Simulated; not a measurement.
# Pb3S2: one candidate structure

Where does Pb3S2 go from the start given, Ni3S2 type (R32, No. 155)?

Method: DFT PBE, scalar-relativistic, plane waves, PAW.

## 1. The structure to begin with

Symmetry: R32, No. 155, trigonal system. The conventional cell has a = 7.069 Å, b = 7.069 Å, c = 8.780 Å, α = 90.00°, β = 90.00°, γ = 120.00°. Pb (site symmetry 2) has 4 S at 2.78 to 2.83 Å and 4 Pb at 3.08 to 3.12 Å as nearest neighbours. Around S (site symmetry 3) lie 6 Pb at 2.78 to 2.83 Å.

Structure file:

```cif
data_structure
_symmetry_space_group_name_H-M 'R32:H'
_symmetry_Int_Tables_number 155
_cell_length_a 7.0688
_cell_length_b 7.0688
_cell_length_c 8.7804
_cell_angle_alpha 90.000
_cell_angle_beta 90.000
_cell_angle_gamma 120.000
_cell_volume 379.96
loop_
_atom_site_label
_atom_site_type_symbol
_atom_site_symmetry_multiplicity
_atom_site_Wyckoff_symbol
_atom_site_fract_x
_atom_site_fract_y
_atom_site_fract_z
_atom_site_occupancy
Pb1 Pb 9 e 0.33333 0.41157 0.16667 1
S1 S 6 c 0.33333 0.66667 0.91877 1
```

## 2. Quick check of gap, pressure and forces

Input file input.yaml:

```yaml
crystal:
  lattice:
    - [3.5343972732, 2.0405852171, 2.9267945026]
    - [-3.5343972732, 2.0405852171, 2.9267945026]
    - [0.0, -4.0811704341, 2.9267945026]
  atoms:
    - { symbol: Pb, position: [0.5, 0.2449, 0.7551] }
    - { symbol: Pb, position: [0.7551, 0.5, 0.2449] }
    - { symbol: Pb, position: [0.2449, 0.7551, 0.5] }
    - { symbol: S, position: [0.2521, 0.2521, 0.2521] }
    - { symbol: S, position: [0.7479, 0.7479, 0.7479] }
basis:
  ecutwfc: 420
kpoints:
  mp_grid: { grid: [6, 6, 6] }
hamiltonian:
  xc: pbe
scf:
  occupations: { method: gaussian, width: 0.1 }
  lower_state_search: "off"
output:
  forces: true
  stress: true
  eigenvalues: true
```

The run is started by

```bash
> dft run input.yaml --threads 1 --pin off --max-ram 2560MiB --backend cpu --events-out ev --progress --plain --runs-dir out
```

What it wrote, shortened:

```text
Warning: RAYON_NUM_THREADS=1 ignored (pool sized by the plan → 1); use --threads N
[...]
Pseudopotentials: kind: paw
Pseudopotential: Pb, paw, valence charge 14, recommended cutoff 420 eV (normal), Pb.paw
Pseudopotential: S, paw, valence charge 6, recommended cutoff 420 eV (normal), S.paw
Functional definition: PBE
[...]
Crystal: 5 atoms, lattice volume = 126.652 Å³
Basis set: ecut = 420 eV, 2493 PW (Γ), exchange–correlation on 72×72×72 points (8 copies of the dense FFT grid, shifted against one another)
Bands: 33, of which v1, the nominal top of the filled ones, is band 27 counted from 1 (26 counted from 0)
Symmetry: 6 space group operations
Space group: R32 (ITA 155), of the structure as read, at distance tolerance 5.0e-5 Å
[...]
SCF converged after 6 iterations
Free energy (F): -37521.774672 eV
[...]
E sigma→0 (E₀):  -37521.766903 eV
Entropy (-TS):   -0.015537 eV (-3.107 meV/atom)
Fermi energy:    10.408796 eV
[...]
--- Forces (eV/Å), atoms counted from 1 ---
  atom   1  Pb     0.58506674    -1.01336532     0.00000000
  atom   2  Pb     0.58506674     1.01336532    -0.00000000
  atom   3  Pb    -1.17013348     0.00000000    -0.00000000
  atom   4  S      0.00000000    -0.00000000    -1.23589729
  atom   5  S      0.00000000     0.00000000     1.23589729
[...]
--- Stress (GPa, compression-positive) ---
       14.677440       0.000000       0.000000
        0.000000      14.677440       0.000000
        0.000000       0.000000      20.734875
  P = ⅓ Tr σ = 16.6966 GPa (166.966 kbar)
--- Band table (eV; the first three rows and the last of 32) ---
[...]
```

It took 12 s on 1 thread of Arm Neoverse V2, shared host; peak memory 0.37 GiB.

The probe gives pressure 16.7 GPa, largest force 1.24 eV/Å, gap on this mesh none (metal). Stress or forces are large, so a loose relaxation on a coarse mesh comes first.

(Continued in part 2 of 3.)
